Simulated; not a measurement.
# Si2GeN4: the cell at several levels of theory, part 2 of 2

The system is Si2GeN4 (beta-nitride host), a generated structure that needn't be the ground state.

Plane waves. Earlier steps stand in the parts before.

## 3. Relaxation with r2SCAN

Start: the result of step 2.

File input.yaml:

```yaml
crystal:
  lattice:
    - [7.8180787468, 0.0, 0.0172684808]
    - [0.0, 2.9872914204, 0.0]
    - [-3.8940844304, 0.0, 6.7657988217]
  atoms:
    - { symbol: Si, position: [0.5958146463, 0.5, 0.8255462988] }
    - { symbol: Si, position: [0.827485182, 0.0, 0.2308869667] }
    - { symbol: Si, position: [0.7644675058, 0.0, 0.5936202012] }
    - { symbol: Si, position: [0.2284410945, 0.5, 0.4061933963] }
    - { symbol: Ge, position: [0.1701530817, 0.5, 0.762342841] }
    - { symbol: Ge, position: [0.4095336858, 0.0, 0.179208575] }
    - { symbol: "N", position: [0.3401435237, 0.5, 0.6631594031] }
    - { symbol: "N", position: [0.678950558, 0.0, 0.340906124] }
    - { symbol: "N", position: [0.6974846831, 0.5, 0.6677268191] }
    - { symbol: "N", position: [0.6725138592, 0.0, 0.9696046311] }
    - { symbol: "N", position: [0.0177625707, 0.0, 0.6974822752] }
    - { symbol: "N", position: [0.9692080512, 0.5, 0.298721194] }
    - { symbol: "N", position: [0.2929228241, 0.0, 0.3355125854] }
    - { symbol: "N", position: [0.3351187339, 0.5, 0.0290886891] }
kpoints:
  mp_grid: { grid: [4, 8, 4] }
hamiltonian:
  xc: r2scan
scf:
  occupations: { method: fermi_dirac, width: 0.02 }
relax:
  f_tol: 0.005
  cell: {}
```

The program printed:

```text
Engine: dft, x86_64-unknown-linux-gnu
Pseudopotentials: kind: paw
Pseudopotential: Si, paw, valence charge 4, recommended cutoff 500 eV (meta_gga), Si.paw
Pseudopotential: Ge, paw, valence charge 14, recommended cutoff 500 eV (meta_gga), Ge.paw
Pseudopotential: N, paw, valence charge 5, recommended cutoff 500 eV (meta_gga), N.paw
Functional definition: r2SCAN
  parameter k0 = 0.174
  parameter k1 = 0.065
  parameter a1 = 4.9479
  exchange = r2scan_x(k0 = k0, k1 = k1, a1 = a1)
  correlation = r2scan_c
Crystal: 14 atoms, lattice volume = 158.215 Å³
Basis set: ecut = 500 eV, 4001 PW (Γ), exchange–correlation on 240×96×240 points (64 copies of the dense FFT grid, shifted against one another)
Bands: 56, of which v1, the nominal top of the filled ones, is band 42 counted from 1 (41 counted from 0)
Symmetry: 2 space group operations
Space group: Pm (ITA 6), of the structure as read, at distance tolerance 5.4e-5 Å
k-points: 50 of 128 (time reversal used)
Non-local potential: Si, projectors of the file, l = 0: 2, l = 1: 2, l = 2: 2
Non-local potential: Ge, projectors of the file, l = 0: 2, l = 1: 2, l = 2: 3, l = 3: 1
Non-local potential: N, projectors of the file, l = 0: 2, l = 1: 2, l = 2: 1
PAW form: soft (Blöchl's): semilocal exchange-correlation on the pseudo side does not see the compensation charge
PAW frozen core: Si, regenerated for the run's functional (the file was generated under x = pbe(κ = 0.804, μ = 0.2195149727645171), c = pbe(β = 0.06672455060314922))
PAW frozen core: Ge, regenerated for the run's functional (the file was generated under x = pbe(κ = 0.804, μ = 0.2195149727645171), c = pbe(β = 0.06672455060314922))
PAW frozen core: N, regenerated for the run's functional (the file was generated under x = pbe(κ = 0.804, μ = 0.2195149727645171), c = pbe(β = 0.06672455060314922))
PAW one-centre angular grid: Si, 302 points (default); XC on 160 Gauss nodes
PAW one-centre angular grid: Ge, 590 points (default); XC on 160 Gauss nodes
PAW one-centre angular grid: N, 302 points (default); XC on 160 Gauss nodes
Initial density: superposition of atomic densities (neutral atoms: chi_scale 0, normalization atom), corrected by the library's trained network
Initial wavefunctions: pseudopotential atomic-orbital guess
Functional: x = r2scan, c = r2scan; τ floored in thin density (d = 2e-4 eV/Å³)
SCF iter   1: F=—  HF=-14252.592691 eV  |F-HF|=—  |Δ(HF+E_count)|=         —  Δρ=8.28e-3  dr2=9.78e-2  dr2_τ=1.30e0  ethr=1.77e-3  ⟨swp⟩=7.0  Hψ=12678  notcnv=0  defer=15
preconditioner: auto → Resta (q_TF=auto, 2.455 Å⁻¹)  ε∞=3.1  [insulator: Δε(μ)=3.914 eV  Ē_g=18.846 eV  σ=0.020 eV  W_gap=1.00  n_scr=38 (ndim 8)  ℏωp=27.1 eV  f_vac=0.048  D(μ)=0.00/eV (n_scr^D=0)  ε∞_Penn≈3.1]
SCF iter   2: F=—  HF=-14252.902519 eV  |F-HF|=—  |Δ(HF+E_count)|=   3.10e-1  Δρ=5.29e-3  dr2=3.38e-2  dr2_τ=7.37e-4  ethr=1.16e-4  ⟨swp⟩=3.0  Hψ=6000  notcnv=0  defer=375
SCF iter   3: F=—  HF=-14252.899268 eV  |F-HF|=—  |Δ(HF+E_count)|=   3.25e-3  Δρ=1.82e-3  dr2=2.72e-3  dr2_τ=2.39e-4  ethr=4.02e-5  ⟨swp⟩=3.1  Hψ=5016  notcnv=0  defer=125
automatic band count: iteration 3 solves 51 bands in place of 56: the levels show a gap, and the empty bands left out lie too high to hold charge; the band table lists the bands solved (type scf.n_extra_bands for more)
SCF iter   4: F=—  HF=-14252.897833 eV  |F-HF|=—  |Δ(HF+E_count)|=   1.43e-3  Δρ=3.07e-4  dr2=8.77e-5  dr2_τ=5.38e-5  ethr=3.24e-6  ⟨swp⟩=2.0  Hψ=4852  notcnv=0  defer=125
SCF iter   5: F=—  HF=-14252.897901 eV  |F-HF|=—  |Δ(HF+E_count)|=   6.76e-5  Δρ=1.32e-4  dr2=1.66e-5  dr2_τ=1.75e-6  ethr=1.04e-7  ⟨swp⟩=2.0  Hψ=3747  notcnv=0  defer=125
SCF iter   6: F=—  HF=-14252.897911 eV  |F-HF|=—  |Δ(HF+E_count)|=   1.06e-5  Δρ=4.59e-5  dr2=3.11e-6  dr2_τ=5.96e-7  ethr=1.98e-8  ⟨swp⟩=2.0  Hψ=4025  notcnv=0  defer=125
SCF iter   7: F=—  HF=-14252.897911 eV  |F-HF|=—  |Δ(HF+E_count)|=   1.58e-7  Δρ=9.85e-6  dr2=1.33e-7  dr2_τ=1.08e-8  ethr=3.70e-9  ⟨swp⟩=2.0  Hψ=3850  notcnv=0  defer=125
SCF iter   8: F=-14252.897911 eV  HF=-14252.897911 eV  |F-HF|=1.75e-8  |Δ(HF+E_count)|=   7.30e-8  Δρ=4.32e-6  dr2=3.24e-8  dr2_τ=3.24e-9  ethr=1.19e-10  ⟨swp⟩=4.4  Hψ=8616  notcnv=0
SCF 1 converged in 8 iterations: F = -14252.897911 eV  dr2 = 3.24e-8
relax step   1: F+E_penalty+E_count = -14252.89791138 eV  Δ(F+E_penalty+E_count) = +0.000e0 eV  max|allowed force component| = 1.575e-1 eV/Å  Δτ_max = 0.0000 Å  P = -5.879 GPa  Ω = 158.215 Å³  (8 SCF iters, dr2 threshold 1.00e-7 eV, accepted)
Crystal: 14 atoms, lattice volume = 155.952 Å³
Basis set: ecut = 500 eV, 3971 PW (Γ), exchange–correlation on 240×96×240 points (64 copies of the dense FFT grid, shifted against one another)
Initial density: handed on by an earlier stage of this run
Initial wavefunctions: those handed on with the density
iter 1 solved again at ethr=2.31e-5 eV; its pass at ethr=3.10e-3 eV (dr2=1.94e-2 eV) is discarded
SCF iter   1: F=—  HF=-14252.956634 eV  |F-HF|=—  |Δ(HF+E_count)|=         —  Δρ=3.30e-3  dr2=1.80e-2  dr2_τ=1.27e-2  ethr=2.31e-5  ⟨swp⟩=2.5  Hψ=10281  notcnv=0
automatic band count: iteration 1 solves 48 bands in place of 56: the levels show a gap, and the empty bands left out lie too high to hold charge; the band table lists the bands solved (type scf.n_extra_bands for more)
preconditioner: auto → Resta (q_TF=auto, 2.461 Å⁻¹)  ε∞=3.4  [insulator: Δε(μ)=4.191 eV  Ē_g=17.602 eV  σ=0.020 eV  W_gap=1.00  n_scr=32 (ndim 8)  ℏωp=27.3 eV  f_vac=0.048  D(μ)=0.00/eV (n_scr^D=0)  ε∞_Penn≈3.4]
SCF iter   2: F=—  HF=-14252.960083 eV  |F-HF|=—  |Δ(HF+E_count)|=   3.45e-3  Δρ=1.12e-3  dr2=2.26e-3  dr2_τ=2.85e-4  ethr=2.15e-5  ⟨swp⟩=2.8  Hψ=4225  notcnv=0
SCF iter   3: F=—  HF=-14252.959884 eV  |F-HF|=—  |Δ(HF+E_count)|=   1.99e-4  Δρ=4.25e-4  dr2=2.78e-4  dr2_τ=8.64e-6  ethr=2.69e-6  ⟨swp⟩=2.0  Hψ=3404  notcnv=0
SCF iter   4: F=—  HF=-14252.959941 eV  |F-HF|=—  |Δ(HF+E_count)|=   5.69e-5  Δρ=1.20e-4  dr2=2.61e-5  dr2_τ=3.76e-6  ethr=3.30e-7  ⟨swp⟩=2.0  Hψ=3590  notcnv=0
SCF iter   5: F=—  HF=-14252.959937 eV  |F-HF|=—  |Δ(HF+E_count)|=   3.42e-6  Δρ=3.67e-5  dr2=2.64e-6  dr2_τ=1.76e-7  ethr=3.10e-8  ⟨swp⟩=2.0  Hψ=3953  notcnv=0
SCF iter   6: F=-14252.959939 eV  HF=-14252.959939 eV  |F-HF|=1.02e-7  |Δ(HF+E_count)|=   1.24e-6  Δρ=1.27e-5  dr2=2.95e-7  dr2_τ=1.56e-8  ethr=1.67e-9  ⟨swp⟩=4.0  Hψ=8317  notcnv=0
SCF 2 converged in 6 iterations: F = -14252.959939 eV  dr2 = 2.95e-7
relax step   2: F+E_penalty+E_count = -14252.95993885 eV  Δ(F+E_penalty+E_count) = -6.203e-2 eV  max|allowed force component| = 4.636e-2 eV/Å  Δτ_max = 0.0053 Å  P = -2.631 GPa  Ω = 155.952 Å³  energy of the carried Pulay correction = +7.563e-4 eV  (6 SCF iters, dr2 threshold 1.40e-6 eV, accepted)
Crystal: 14 atoms, lattice volume = 154.209 Å³
Basis set: ecut = 500 eV, 3957 PW (Γ), exchange–correlation on 240×96×240 points (64 copies of the dense FFT grid, shifted against one another)
iter 1 solved again at ethr=1.46e-5 eV; its pass at ethr=3.10e-3 eV (dr2=1.23e-2 eV) is discarded
SCF iter   1: F=—  HF=-14252.973087 eV  |F-HF|=—  |Δ(HF+E_count)|=         —  Δρ=2.68e-3  dr2=1.15e-2  dr2_τ=8.10e-3  ethr=1.46e-5  ⟨swp⟩=2.1  Hψ=10023  notcnv=0
automatic band count: iteration 1 solves 48 bands in place of 56: the levels show a gap, and the empty bands left out lie too high to hold charge; the band table lists the bands solved (type scf.n_extra_bands for more)
preconditioner: auto → Resta (q_TF=auto, 2.466 Å⁻¹)  ε∞=3.4  [insulator: Δε(μ)=4.316 eV  Ē_g=17.689 eV  σ=0.020 eV  W_gap=1.00  n_scr=32 (ndim 8)  ℏωp=27.4 eV  f_vac=0.048  D(μ)=0.00/eV (n_scr^D=0)  ε∞_Penn≈3.4]
SCF iter   2: F=—  HF=-14252.975104 eV  |F-HF|=—  |Δ(HF+E_count)|=   2.02e-3  Δρ=9.36e-4  dr2=1.49e-3  dr2_τ=1.77e-4  ethr=1.36e-5  ⟨swp⟩=2.3  Hψ=4170  notcnv=0
SCF iter   3: F=—  HF=-14252.974936 eV  |F-HF|=—  |Δ(HF+E_count)|=   1.68e-4  Δρ=3.43e-4  dr2=1.77e-4  dr2_τ=5.46e-6  ethr=1.78e-6  ⟨swp⟩=2.0  Hψ=3426  notcnv=0
SCF iter   4: F=—  HF=-14252.974996 eV  |F-HF|=—  |Δ(HF+E_count)|=   6.03e-5  Δρ=7.28e-5  dr2=1.04e-5  dr2_τ=1.17e-6  ethr=2.11e-7  ⟨swp⟩=2.0  Hψ=3600  notcnv=0
SCF iter   5: F=—  HF=-14252.974997 eV  |F-HF|=—  |Δ(HF+E_count)|=   4.80e-8  Δρ=3.03e-5  dr2=1.64e-6  dr2_τ=1.77e-7  ethr=1.67e-9  ⟨swp⟩=5.0  Hψ=9953  notcnv=0
SCF iter   6: F=-14252.974997 eV  HF=-14252.974997 eV  |F-HF|=7.97e-8  |Δ(HF+E_count)|=   3.88e-7  Δρ=9.02e-6  dr2=1.63e-7  dr2_τ=4.75e-9  ethr=1.67e-9  ⟨swp⟩=4.0  Hψ=8118  notcnv=0
SCF 3 converged in 6 iterations: F = -14252.974997 eV  dr2 = 1.63e-7
relax step   3: F+E_penalty+E_count = -14252.97499700 eV  Δ(F+E_penalty+E_count) = -1.506e-2 eV  max|allowed force component| = 1.832e-2 eV/Å  Δτ_max = 0.0059 Å  P = +0.102 GPa  Ω = 154.209 Å³  energy of the carried Pulay correction = +1.347e-3 eV  (6 SCF iters, dr2 threshold 1.40e-6 eV, accepted)
[... 10 lines left out ...]
relax step   4: F+E_penalty+E_count = -14252.97505328 eV  Δ(F+E_penalty+E_count) = -5.628e-5 eV  max|allowed force component| = 8.027e-3 eV/Å  Δτ_max = 0.0019 Å  P = +0.004 GPa  Ω = 154.275 Å³  energy of the carried Pulay correction = +1.324e-3 eV  (4 SCF iters, dr2 threshold 8.92e-8 eV, accepted)
[... 11 lines left out ...]
relax step   5: F+E_penalty+E_count = -14252.97507539 eV  Δ(F+E_penalty+E_count) = -2.211e-5 eV  max|allowed force component| = 4.985e-3 eV/Å  Δτ_max = 0.0038 Å  P = -0.002 GPa  Ω = 154.286 Å³  energy of the carried Pulay correction = +1.320e-3 eV  (6 SCF iters, dr2 threshold 4.03e-9 eV, accepted)
[... 9 lines left out ...]
relax step   6: F+E_penalty+E_count = -14252.97373828 eV  Δ(F+E_penalty+E_count) = +1.337e-3 eV  max|allowed force component| = 5.007e-3 eV/Å  Δτ_max = 0.0000 Å  P = +0.002 GPa  Ω = 154.286 Å³  stress off target by 3.98e-3 GPa  SCF on the basis re-selected at this cell (its energy is not comparable with the rows above)  (5 SCF iters)
[... 9 lines left out ...]
relax step   7: F+E_penalty+E_count = -14252.97374034 eV  Δ(F+E_penalty+E_count) = -2.051e-6 eV  max|allowed force component| = 2.690e-3 eV/Å  Δτ_max = 0.0005 Å  P = +0.003 GPa  Ω = 154.286 Å³  (5 SCF iters, dr2 threshold 1.57e-9 eV, accepted)
iter 1 solved again at ethr=2.62e-7 eV; its pass at ethr=3.10e-3 eV (dr2=2.20e-4 eV) is discarded
SCF iter   1: F=—  HF=-14252.973719 eV  |F-HF|=—  |Δ(HF+E_count)|=         —  Δρ=1.75e-6  dr2=4.02e-9  dr2_τ=2.51e-10  ethr=2.62e-7  ⟨swp⟩=4.1  Hψ=20925  notcnv=0
eigensolver tolerance schedule: the retry pair's looser diagonalisation over-reported the residual by 54743.09 of it (diagonalisation noise at an unbounded share of the residual, at the tolerance the schedule requests for it); recorded, not acted on — ethr = c·dr2/N_el stays at c = 1.0e-1
SCF iter   2: F=—  HF=-14252.973740 eV  |F-HF|=—  |Δ(HF+E_count)|=   2.12e-5  Δρ=9.75e-7  dr2=1.20e-9  dr2_τ=2.34e-10  ethr=4.78e-12  ⟨swp⟩=4.0  Hψ=7612  notcnv=0
SCF iter   3: F=—  HF=-14252.973740 eV  |F-HF|=—  |Δ(HF+E_count)|=  9.82e-11  Δρ=6.04e-7  dr2=4.67e-10  dr2_τ=1.86e-11  ethr=1.42e-12  ⟨swp⟩=2.0  Hψ=4900  notcnv=0
SCF iter   4: F=-14252.973740 eV  HF=-14252.973740 eV  |F-HF|=1.82e-11  |Δ(HF+E_count)|=  4.00e-11  Δρ=1.25e-7  dr2=2.50e-11  dr2_τ=1.93e-12  ethr=1.00e-12  ⟨swp⟩=4.9  Hψ=11046  notcnv=0
SCF 8 converged in 4 iterations: F = -14252.973740 eV  dr2 = 2.50e-11
relax step   8: F+E_penalty+E_count = -14252.97374034 eV  Δ(F+E_penalty+E_count) = -2.256e-10 eV  max|allowed force component| = 2.686e-3 eV/Å  Δτ_max = 0.0000 Å  P = +0.003 GPa  Ω = 154.286 Å³  stress off target by 1.34e-2 GPa  SCF on the basis re-selected at this cell (its energy is not comparable with the rows above)  (4 SCF iters)
basis re-selected at this cell: Δ(F+E_penalty+E_count) = -2.256e-10 eV, ΔP = -0.000 GPa vs the last step (what re-selecting the basis moved, of the pressure what is left beyond the Pulay correction that the steps carried, after the strain that the cell walked since its last selection, with what the two solves' SCF thresholds leave and, on support functions, any second-order correction that the steps lacked; it is no measure of the basis error at this ecutwfc). This SCF's stress stands 1.34e-2 GPa from its target on what of the cell is left free (relax.cell.stress_tol is 5.00e-2 GPa) and its largest allowed force component is 2.69e-3 eV/Å (relax.f_tol is 5.00e-3 eV/Å): within both
SCF converged after 4 iterations
Free energy (F): -14252.973740 eV
Harris-Foulkes:  -14252.973740 eV  (|F-HF|=1.82e-11)
Internal energy: -14252.973740 eV  (E = F + TS)
E sigma→0 (E₀):  -14252.973740 eV
Fermi energy:    10.422332 eV
--- Per-component energies (eV) ---
  E_band       = -277.949709
  E_kinetic    = 1482.365672
  E_local      = -8047.109143  (includes V_loc(G=0)·N_el)
  E_nonlocal   = 1304.095767
  E_hartree    = 3397.929425
  E_xc         = -832.847003
  E_vxc        = -1029.503378  (∫ρ·V_xc dr)
  E_paw        = -7191.314151  (= ΣΔE_a)
  E_vpaw       = -840.185979  (= ΣTr[D̂ρ^β])
  E_aug_tail   = 0.000230  (compensation charges beyond the density's cutoff)
  E_vtau       = 56.528467  (kinetic-family band-sum trace: ∫τ·v_τ [+ j·A + Jᵃ·Aᵃ] dr)
  E_ewald      = -4363.380757
  E_core_change = -2.713780  (= ΣΔE_core)
  E_smearing   = -0.000000  (= −TS)
  E_closure    = -0.000000  (closes the sum)
  Σ components = -14252.973740   (vs F -14252.973740, Δ=0.00e0)
--- Forces (eV/Å), atoms counted from 1 ---
  atom   1  Si     0.00023791     0.00000000    -0.00147126
  atom   2  Si     0.00033357     0.00000000     0.00257226
  atom   3  Si     0.00114132    -0.00000000     0.00163898
  atom   4  Si     0.00005004     0.00000000    -0.00172360
  atom   5  Ge    -0.00108711    -0.00000000    -0.00218396
  atom   6  Ge     0.00067526    -0.00000000     0.00268565
  atom   7  N      0.00001362    -0.00000000     0.00168864
  atom   8  N     -0.00003248     0.00000000    -0.00195083
  atom   9  N     -0.00020466     0.00000000    -0.00009306
  atom  10  N     -0.00058183    -0.00000000    -0.00010279
  atom  11  N     -0.00049674     0.00000000     0.00005789
  atom  12  N     -0.00017418    -0.00000000    -0.00042161
  atom  13  N     -0.00015794    -0.00000000    -0.00055215
  atom  14  N      0.00028879     0.00000000    -0.00015087
  max |Σ_I F_I| component: 6.71e-6 eV/Å
--- Stress (GPa, compression-positive) ---
       -0.011571       0.000000      -0.005468
        0.000000       0.006958       0.000000
       -0.005439       0.000000       0.012171
  P = ⅓ Tr σ = 0.0025 GPa (0.025 kbar)
--- Band table (eV; the first three rows and the last of 50) ---
  k-point 0: bands = ["-16.8098", "-16.7469", "-16.6511", "-16.6289", "-16.6143", "-16.5916", "-16.5007", "-16.4748", "-16.4731", "-16.4283", "-10.6336", "-9.1778", "-9.1346", "-8.4915", "-8.3649", "-8.2893", "-7.0569", "-6.7850", "-0.3479", "0.1054", "0.2485", "0.7487", "0.9447", "2.5773", "2.5857", "3.4614", "3.6395", "4.2494", "4.2550", "4.2899", "4.5294", "5.0563", "5.1052", "5.2475", "5.8122", "6.7787", "6.7994", "7.2353", "7.3890", "7.8558", "7.8894", "8.1479", "12.5669", "13.0620", "13.4114", "13.4646", "13.7004", "13.8245", "14.4771", "15.7840", "16.2795", "16.7404", "17.3081", "18.2616", "18.3941", "18.5409"]
  k-point 1: bands = ["-16.8098", "-16.7467", "-16.6514", "-16.6289", "-16.6143", "-16.5916", "-16.5006", "-16.4748", "-16.4731", "-16.4283", "-10.4955", "-9.5052", "-9.2311", "-8.8035", "-8.1723", "-7.7025", "-7.0393", "-6.8642", "-1.1297", "-0.4739", "0.4739", "1.2449", "1.5965", "2.6339", "2.8037", "3.6408", "3.7150", "4.1551", "4.2082", "4.4940", "4.5113", "5.0300", "5.1386", "5.2247", "5.8323", "6.3219", "6.6235", "7.0430", "7.1513", "7.7102", "7.9439", "8.1339", "12.8922", "13.2043", "13.3499", "13.5127", "13.8876", "14.0875", "14.6922", "15.7489", "16.0679", "16.7124", "17.0282", "17.7595", "17.9260", "18.3834"]
  k-point 2: bands = ["-16.8098", "-16.7466", "-16.6517", "-16.6289", "-16.6144", "-16.5916", "-16.5004", "-16.4748", "-16.4731", "-16.4283", "-10.1570", "-10.0206", "-9.3012", "-8.8602", "-7.9654", "-7.4165", "-7.0717", "-6.8905", "-1.6225", "-0.7044", "0.3360", "1.4752", "2.3893", "2.5895", "3.1071", "3.6040", "3.8596", "3.9908", "4.3616", "4.4900", "4.9240", "4.9779", "5.1724", "5.2079", "5.6013", "5.8400", "6.2991", "6.9038", "7.0220", "7.5311", "8.0169", "8.1023", "12.9680", "13.3790", "13.5308", "13.6703", "14.0615", "14.5154", "14.6358", "15.6780", "15.9371", "16.3934", "16.9496", "17.4098", "17.7125", "18.3070"]
  k-point 49: bands = ["-16.7905", "-16.7526", "-16.6086", "-16.6060", "-16.5787", "-16.5544", "-16.5277", "-16.4855", "-16.4706", "-16.4517", "-8.1151", "-8.1094", "-7.5381", "-7.5268", "-7.3727", "-7.3676", "-6.7820", "-6.7249", "-1.3255", "-1.0336", "-0.8716", "-0.4366", "-0.0736", "0.1446", "1.5992", "1.6436", "2.6232", "2.6659", "2.8747", "3.0563", "3.7995", "3.8879", "4.1529", "4.1641", "5.5821", "5.7114", "6.4353", "6.4586", "6.8649", "6.8879", "7.3068", "7.3671", "13.1889", "13.3667", "14.4571", "14.5140", "14.9858", "15.1588", "15.3899", "15.4769", "15.8083", "15.9247", "16.1315", "16.3600", "17.6235", "17.7290"]
--- Relaxed structure (6 steps of the walk, 6 accepted, 2 SCFs on fresh bases) ---
  F+E_penalty+E_count = -14252.97374034 eV   max|allowed force component| = 2.686e-3 eV/Å   (the final SCF, on the basis selected at the relaxed cell)
  cell:  # Å, volume = 154.2861 Å³
    - [7.7522654022780655, 1.437515863737188e-17, 0.016057187903596955]
    - [5.504638894677652e-18, 2.9628564505032897, -5.380455180402141e-18]
    - [-3.8622268651434726, -1.9361554597431392e-17, 6.70918714265464]
  atoms:
    - { symbol: Si, position: [0.5958539872258295, 0.5, 0.8251524405353563] }
    - { symbol: Si, position: [0.8270983807659774, 7.559503378530147e-20, 0.23063273564912648] }
    - { symbol: Si, position: [0.7652136030031833, -2.0658199862857114e-19, 0.5936906974089327] }
    - { symbol: Si, position: [0.2283017903149196, 0.5, 0.4062368641359206] }
    - { symbol: Ge, position: [0.17083163720441913, 0.5, 0.7629849754594346] }
    - { symbol: Ge, position: [0.40931183873198074, 8.842988597628989e-20, 0.17937420482090805] }
    - { symbol: N, position: [0.3399377966869019, 0.5, 0.6633527969225963] }
    - { symbol: N, position: [0.6783234274188945, 1.2173267002203382e-19, 0.3404881876059279] }
    - { symbol: N, position: [0.6979147817787987, 0.5, 0.6676564590095968] }
    - { symbol: N, position: [0.6719362380425125, 1.252470544519992e-19, 0.9693103773267261] }
    - { symbol: N, position: [0.01872508647888127, -3.396595619680809e-19, 0.6970677388581876] }
    - { symbol: N, position: [0.9689506182041926, 0.5, 0.29879328378445497] }
    - { symbol: N, position: [0.2933223783070211, -8.939272296649998e-20, 0.33569708184158037] }
    - { symbol: N, position: [0.33427843583648803, 0.5, 0.029562156641250264] }
```

It took 9.3 s on 1 × NVIDIA H100 80GB HBM3 with 2 threads of AMD EPYC 7R13 (Zen 3), shared host; peak host memory 1.1 GiB.

Ionic steps:

```tsv
step	energy change (meV/atom)	largest force (eV/Å)	pressure (GPa)	volume (Å³/atom)
1	0.0	0.1575	-5.88	11.301
2	-4.4	0.0464	-2.63	11.139
3	-5.5	0.0183	0.10	11.015
4	-5.5	0.0080	0.00	11.020
5	-5.5	0.0050	0.00	11.020
6	-5.4	0.0050	0.00	11.020
7	-5.4	0.0027	0.00	11.020
8	-5.4	0.0027	0.00	11.020
```

Step 6 solves the same cell on a plane-wave basis chosen anew, so the energy can jump there without a move.

The table lists every geometry solved, with passes on a fresh basis, whose energies don't compare exactly with the rows above.

|  | before | after | change |
| --- | --- | --- | --- |
| a (Å) | 7.806 | 7.741 | -0.83 % |
| b (Å) | 2.987 | 2.963 | -0.82 % |
| c (Å) | 7.818 | 7.752 | -0.84 % |
| β (°) | 119.796 | 119.809 | +0.01 % |
| volume (Å³/atom) | 11.301 | 11.020 | -2.48 % |
| shortest distance (Å) | 1.727 | 1.714 | -0.74 % |
| space group | Pm | Pm | same |

## 4. All levels compared

This closing draws on all 2 parts.

| level | a (Å) | b (Å) | c (Å) | β (°) | volume (Å³/atom) | space group | SCF geometries |
| --- | --- | --- | --- | --- | --- | --- | --- |
| PBE | 7.806 | 2.987 | 7.818 | 119.796 | 11.301 | Pm | 10 |
| r2SCAN | 7.741 | 2.963 | 7.752 | 119.809 | 11.020 | Pm | 8 |

In words: From the start to the first minimum the volume moved by +6.1 %. The volume runs from r2SCAN (least) to PBE (most), a spread of 2.5 %, or 0.8 % in length if all axes shared it alike.
